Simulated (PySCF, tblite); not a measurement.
**C₅H₄BrN₃O: geometry, infrared bands and NMR shifts**

What infrared bands and NMR shifts should C₅H₄BrN₃O (`CC(=O)c1ncc(Br)nn1`) show?

Programs: tblite 0.8.0 and PySCF 2.14.0, with density-fitted response routines of our own. Each step states its level of theory. These are calculated values for one molecule in the gas phase, unless marked as measured. Atoms count from 0, in the outputs and in this text.

## 1. The molecule as given

14 atoms, charge 0, multiplicity 1; geometry from: force field or distance geometry start.

Bonds of the start (Å): C0–C1 1.46, C1–O2 1.26, C1–C3 1.47, C3–N4 1.34, N4–C5 1.35, C5–C6 1.39, C6–Br7 1.92, C6–N8 1.33, N8–N9 1.33, N9–C3 1.36, C0–H10 1.14, C0–H11 1.10, C0–H12 1.11, C5–H13 1.09.

## 2. Relaxing the molecule with GFN2-xTB

The job: settings as JSON, then the geometry in Å.

```
{"job": {"kind": "relax", "xc": "GFN2-xTB", "basis": "xTB"}, "charge": 0, "multiplicity": 1}
C     -2.567400    -0.387900    -0.104600
C     -1.428700     0.516700    -0.263400
O     -1.572300     1.637300    -0.816300
C     -0.072800     0.208500     0.201100
N      0.944200     1.066600     0.049400
C      2.198900     0.783300     0.468300
C      2.449000    -0.435900     1.097800
Br     4.224500    -0.823900     1.704000
N      1.425700    -1.278300     1.253200
N      0.209800    -0.963500     0.826500
H     -3.472600     0.215600     0.221100
H     -2.461000    -1.190800     0.646500
H     -2.872400    -0.859400    -1.057300
H      2.994300     1.511200     0.311600
```

On the command line:

```bash
$ OMP_NUM_THREADS=1 python probes_run.py task.json out
```

This one command runs all jobs of the session in turn.

Output:

```text
step      E/eV     max force
  0    -804.80819    4.110
  1    -805.07599    3.992
  2    -805.18815    1.056
  3    -805.22033    0.676
  4    -805.25790    0.451
  5    -805.28255    0.481
  6    -805.30148    0.378
  7    -805.31487    0.322
  8    -805.32890    0.407
  9    -805.33784    0.387
 10    -805.34326    0.211
 11    -805.34698    0.234
 12    -805.35123    0.242
 13    -805.35567    0.199
 14    -805.35924    0.146
 15    -805.36192    0.163
 16    -805.36467    0.175
 17    -805.36866    0.201
 18    -805.37398    0.214
 19    -805.37845    0.167
 20    -805.38110    0.151
 21    -805.38289    0.124
 22    -805.38415    0.101
 23    -805.38552    0.079
 24    -805.38672    0.084
 25    -805.38745    0.082
 26    -805.38781    0.052
 27    -805.38802    0.041
 28    -805.38820    0.035
 29    -805.38834    0.032
 30    -805.38842    0.028
 31    -805.38849    0.024
 32    -805.38855    0.021
 33    -805.38861    0.024
 34    -805.38868    0.026
 35    -805.38876    0.028
 36    -805.38886    0.030
 37    -805.38902    0.042
 38    -805.38926    0.050
 39    -805.38958    0.052
 40    -805.38992    0.062
 41    -805.39030    0.064
 42    -805.39080    0.094
 43    -805.39174    0.138
 44    -805.39341    0.177
 45    -805.39576    0.210
 46    -805.39839    0.244
 47    -805.39752    0.273
 48    -805.40303    0.223
 49    -805.40446    0.087
 50    -805.40626    0.092
 51    -805.40821    0.229
 52    -805.40956    0.056
 53    -805.41007    0.055
 54    -805.41069    0.092
 55    -805.41099    0.068
 56    -805.41161    0.050
 57    -805.41226    0.047
 58    -805.41275    0.048
 59    -805.41295    0.030
 60    -805.41311    0.034
 61    -805.41323    0.026
 62    -805.41329    0.017
 63    -805.41333    0.011
 64    -805.41335    0.010
 65    -805.41337    0.010
 66    -805.41339    0.011
 67    -805.41341    0.012
 68    -805.41343    0.013
 69    -805.41347    0.012
 70    -805.41350    0.013
 71    -805.41354    0.014
 72    -805.41358    0.015
 73    -805.41362    0.018
 74    -805.41367    0.023
 75    -805.41374    0.028
 76    -805.41383    0.030
 77    -805.41396    0.036
 78    -805.41416    0.039
 79    -805.41439    0.032
 80    -805.41460    0.031
 81    -805.41470    0.026
 82    -805.41474    0.020
 83    -805.41476    0.012
 84    -805.41478    0.012
 85    -805.41480    0.011
 86    -805.41482    0.012
 87    -805.41483    0.011
 88    -805.41485    0.013
 89    -805.41486    0.015
 90    -805.41487    0.013
 91    -805.41488    0.012
 92    -805.41489    0.011
 93    -805.41490    0.009
```

Relaxation path: (not every step is listed)

```tsv
step	energy from step 0 (eV)	largest force (eV/Å)
0	0.0000	4.1099
1	-0.2678	3.9924
2	-0.3800	1.0555
3	-0.4121	0.6763
4	-0.4497	0.4510
5	-0.4744	0.4811
6	-0.4933	0.3784
7	-0.5067	0.3224
8	-0.5207	0.4066
16	-0.5565	0.1753
24	-0.5785	0.0840
32	-0.5804	0.0208
40	-0.5817	0.0618
48	-0.5948	0.2234
56	-0.6034	0.0505
64	-0.6052	0.0100
72	-0.6054	0.0154
80	-0.6064	0.0312
88	-0.6067	0.0128
89	-0.6067	0.0149
90	-0.6067	0.0128
91	-0.6067	0.0124
92	-0.6067	0.0115
93	-0.6067	0.0090
```

Close pairs (by a distance rule), those that changed most:

```tsv
bond	before (Å)	after (Å)	change (Å)
C1–O2	1.258	1.202	-0.056
C0–H10	1.136	1.086	-0.050
N4–C5	1.353	1.308	-0.044
C1–C3	1.466	1.508	+0.042
C6–Br7	1.916	1.881	-0.035
C0–C1	1.463	1.497	+0.034
C3–N9	1.358	1.325	-0.033
N8–N9	1.326	1.297	-0.030
```

The end geometry stands in the next job.

## 3. Infrared spectrum with GFN2-xTB

The job: settings as JSON, then the geometry in Å.

```
{"job": {"kind": "ir", "xc": "GFN2-xTB", "basis": "xTB"}, "charge": 0, "multiplicity": 1}
C     -2.439311    -0.430215    -0.130743
C     -1.463671     0.704794    -0.111768
O     -1.725169     1.847180    -0.377752
C     -0.069005     0.302144     0.295699
N      0.937861     1.119893    -0.032973
C      2.139831     0.760081     0.338338
C      2.303420    -0.455683     1.021076
Br     4.000250    -1.080473     1.538005
N      1.265446    -1.207035     1.328509
N      0.077521    -0.824003     0.977693
H     -3.437005    -0.060538    -0.347983
H     -2.415801    -0.940856     0.829046
H     -2.141387    -1.151474    -0.889442
H      2.966341     1.415713     0.100179
```

Output:

```text
mode    cm-1     km/mol
  1      21.5      9.37
  2      33.3      0.36
  3     110.7      0.51
  4     127.7      3.36
  5     207.5      0.80
  6     240.9      0.92
  7     249.2      6.94
  8     304.2      0.85
  9     356.2     25.13
 10     394.6      3.89
 11     488.7      2.75
 12     569.1      0.47
 13     614.6     14.24
 14     625.7     23.80
 15     764.5      3.99
 16     797.2     13.34
 17     871.5      5.10
 18     985.0     15.81
 19     986.0     14.36
 20    1038.9     48.30
 21    1096.3     70.60
 22    1117.3    153.70
 23    1168.7     16.83
 24    1240.9    156.10
 25    1318.6     20.14
 26    1347.0     35.35
 27    1361.8     53.04
 28    1425.9     21.40
 29    1438.1     16.95
 30    1473.8     36.70
 31    1508.5      7.77
 32    1769.1    296.79
 33    3025.0      2.60
 34    3042.9      1.06
 35    3061.3      7.89
 36    3068.2      9.50
```

Hardware: 1 thread of Arm Neoverse V1, shared host.

Which atoms move in the most intense modes:

```tsv
cm⁻¹	km/mol	atoms
1039	48.3	N9 23 %, N4 21 %, N8 18 %, H13 11 %
1096	70.6	C6 38 %, N9 17 %, H13 15 %, C5 11 %
1117	153.7	C1 26 %, H13 21 %, H10 17 %, C0 13 %
1241	156.1	H13 30 %, C3 21 %, C1 15 %, C5 10 %
1347	35.4	C3 23 %, C6 21 %, N9 21 %, N8 13 %
1362	53.0	H11 31 %, H12 28 %, C0 20 %, H10 20 %
1474	36.7	C6 26 %, N4 25 %, C3 20 %, N8 17 %
1769	296.8	C1 61 %, O2 37 %
```

## 4. NMR shieldings: PBE0/pcSseg-1

The job, as its differences from that of step 3:

```diff
@@ -1,2 +1,2 @@
-{"job": {"kind": "ir", "xc": "GFN2-xTB", "basis": "xTB"}, "charge": 0, "multiplicity": 1}
+{"job": {"kind": "nmr", "xc": "PBE0", "basis": "pcSseg-1"}, "charge": 0, "multiplicity": 1}
 C     -2.439311    -0.430215    -0.130743
```

Method: GIAO PBE0/pcSseg-1 NMR shielding, non-relativistic, gas phase.

Output:

```text
coarse grid: 63664 points
cycle   1  E = -3005.2347303573  dE =  8.614e-01  |g| = 1.106e+00  |ddm| = 3.972e+00
cycle   2  E = -3003.0909995850  dE =  2.144e+00  |g| = 2.719e+00  |ddm| = 2.992e+00
cycle   3  E = -3005.2961740609  dE = -2.205e+00  |g| = 6.660e-01  |ddm| = 2.875e+00
cycle   4  E = -3005.3933992408  dE = -9.723e-02  |g| = 2.144e-01  |ddm| = 7.545e-01
cycle   5  E = -3005.3964581901  dE = -3.059e-03  |g| = 1.819e-01  |ddm| = 3.343e-01
cycle   6  E = -3005.4038346624  dE = -7.376e-03  |g| = 5.218e-02  |ddm| = 1.912e-01
cycle   7  E = -3005.4044277983  dE = -5.931e-04  |g| = 1.605e-02  |ddm| = 5.332e-02
cycle   8  E = -3005.4044763439  dE = -4.855e-05  |g| = 4.247e-03  |ddm| = 1.361e-02
cycle   9  E = -3005.4044802440  dE = -3.900e-06  |g| = 1.340e-03  |ddm| = 5.982e-03
final grid: 134792 points
cycle  10  E = -3005.4044734521  dE =  3.853e-07  |g| = 2.042e-03  |ddm| = 3.305e-03
cycle  11  E = -3005.4044720333  dE =  1.419e-06  |g| = 3.388e-03  |ddm| = 4.035e-03
cycle  12  E = -3005.4044742664  dE = -2.233e-06  |g| = 2.531e-04  |ddm| = 2.579e-03
cycle  13  E = -3005.4044742807  dE = -1.428e-08  |g| = 6.061e-05  |ddm| = 2.295e-04
cycle  14  E = -3005.4044742815  dE = -7.612e-10  |g| = 1.309e-05  |ddm| = 6.658e-05
converged SCF energy = -3005.4044742815

GIAO shielding tensors (ppm)
atom      isotropic    diamagn.    paramagn.     s11        s22        s33       span
  0 C      155.536     252.277     -96.741    132.908    147.763    185.938     53.031
  1 C      -14.254     244.135    -258.389   -116.793    -16.426     90.458    207.251
  2 O     -379.452     396.201    -775.652  -1051.766   -446.916    360.327   1412.093
  3 C       24.512     258.851    -234.338    -91.612     29.749    135.400    227.012
  4 N      -79.331     328.440    -407.771   -379.740   -144.970    286.718    666.457
  5 C       29.502     249.571    -220.069    -75.100     30.825    132.780    207.880
  6 C       10.930     256.284    -245.355    -94.912     39.421     88.280    183.192
  7 Br    1913.025    3119.852   -1206.827   1414.927   1526.689   2797.460   1382.533
  8 N     -212.257     322.579    -534.837   -652.818   -203.854    219.901    872.718
  9 N     -177.478     328.354    -505.833   -574.302   -168.229    210.096    784.398
 10 H       29.241      27.329       1.912     25.834     27.846     34.043      8.209
 11 H       27.448      29.180      -1.732     23.057     27.699     31.589      8.531
 12 H       29.077      29.780      -0.703     26.310     28.336     32.586      6.276
 13 H       22.743      29.431      -6.688     17.590     21.540     29.098     11.508
```

Run time: 44 s. Hardware: 1 thread of Arm Neoverse V1, shared host; peak memory 1 GiB.

The references, computed at this level on geometries of the same kind, shield at (ppm): ¹H TMS 31.72, ¹³C TMS 186.9, ¹⁵N NH3 267.7, ¹⁷O H2O 336.1, ⁷⁹Br HBr 2622. Their shielding less the atom's gives the shift. The references are single molecules in the gas phase, so shifts against H2O, NH3, PH3, H3PO4 or CFCl3 are not on the usual liquid scales and can be off by tens of ppm. Atoms listed in one row are averaged.

```tsv
atoms	environment	σ (ppm)	δ (ppm)	δ scaled to CDCl3
C1	ketone carbonyl carbon	-14.3	201.2	194.4
C6	aromatic carbon bearing bromine	10.9	176.0	155.0
C3	substituted aromatic carbon next to a ring nitrogen	24.5	162.4	156.6
C5	aromatic CH next to a ring nitrogen	29.5	157.4	151.7
C0	methyl carbon α to a carbonyl	155.5	31.4	28.7
H13	hydrogen on an aromatic CH next to a ring nitrogen	22.74	8.97	8.57
H10, H11, H12	hydrogen on a methyl carbon α to a carbonyl	28.59	3.13	3.05
O2	ketone oxygen	-379.5	715.5	–
N8	pyridine-type ring nitrogen	-212.3	480.0	–
N9	pyridine-type ring nitrogen	-177.5	445.2	–
N4	pyridine-type ring nitrogen	-79.3	347.1	–
Br7	bromine bonded to C	1913	709	–
```

The scaled column applies a straight-line fit of computed shieldings to shifts measured in CDCl3, with any fitted terms for Cl, Br or S neighbours (root-mean-square error 0.16 ppm for H, 1.9 ppm for C).

The run also stored atomic charges by several schemes (e):

```tsv
atoms	Mulliken	IAO	Hirshfeld	ESP fit
C0	-0.24	-0.48	-0.13	-0.24
C1	0.23	0.38	0.16	0.21
O2	-0.31	-0.37	-0.21	-0.40
C3	0.29	0.17	0.11	1.01
N4	-0.37	-0.22	-0.12	-0.73
C5	0.28	0.01	0.04	0.47
C6	0.00	0.02	0.05	-0.04
Br7	-0.02	0.07	0.03	0.00
N8	-0.17	-0.12	-0.09	-0.14
N9	-0.27	-0.16	-0.07	-0.43
```

Mayer bond orders: C0–C1 1.04, C1–O2 2.07, C1–C3 0.86, C3–N4 1.35, N4–C5 1.54, C5–C6 1.19, C6–Br7 1.05, C6–N8 1.48, N8–N9 1.35, N9–C3 1.42.

Ring of atoms C3, N4, C5, C6, N8, N9: NICS(0) -4.1, NICS(1) -10.6, NICS(1)zz -24.3 ppm (means of both faces).

## 5. What came out

| quantity | value |
| --- | --- |
| strongest single infrared mode (GFN2-xTB) | 1769 cm⁻¹, 297 km/mol |
| zero-point energy (GFN2-xTB) | 54.7 kcal/mol |
| ¹³C shifts against TMS (PBE0/pcSseg-1) | 201.2, 176.0, 162.4, 157.4, 31.4 ppm |
| ¹H shifts against TMS (PBE0/pcSseg-1, means over atoms taken as alike) | 8.97, 3.13 ppm |
| ¹⁷O shifts against H2O (PBE0/pcSseg-1) | 715.5 ppm |
| ¹⁵N shifts against NH3 (PBE0/pcSseg-1) | 480.0, 445.2, 347.1 ppm |
| ⁷⁹Br shifts against HBr (PBE0/pcSseg-1) | 709 ppm |

The optimisation took 93 steps and gained 0.607 eV; among the close pairs (by a distance rule), C1–O2 changed most, from 1.258 to 1.202 Å. No mode is imaginary among the 36: a minimum at this level. The strongest single mode, at 1769 cm⁻¹, moves mainly C1 and O2. Unscaled tight-binding wavenumbers are off by several per cent, some by more. Its intensities can rank the bands wrongly. C6 stands next to heavy halogen, whose spin-orbit shielding this run leaves out, so the computed shift lies too far downfield, most of all for carbon beside Br or I. The most deshielded carbon is C1 (ketone carbonyl carbon), at 201.2 ppm: the double bond to the heteroatom, with no lone-pair donor beside it, deshields it most. NICS(1)zz of -24 ppm above the planar ring from C3 marks a diatropic (aromatic) ring current. Spin-orbit coupling is left out, which matters for shieldings and couplings at and beside the heavy atoms.
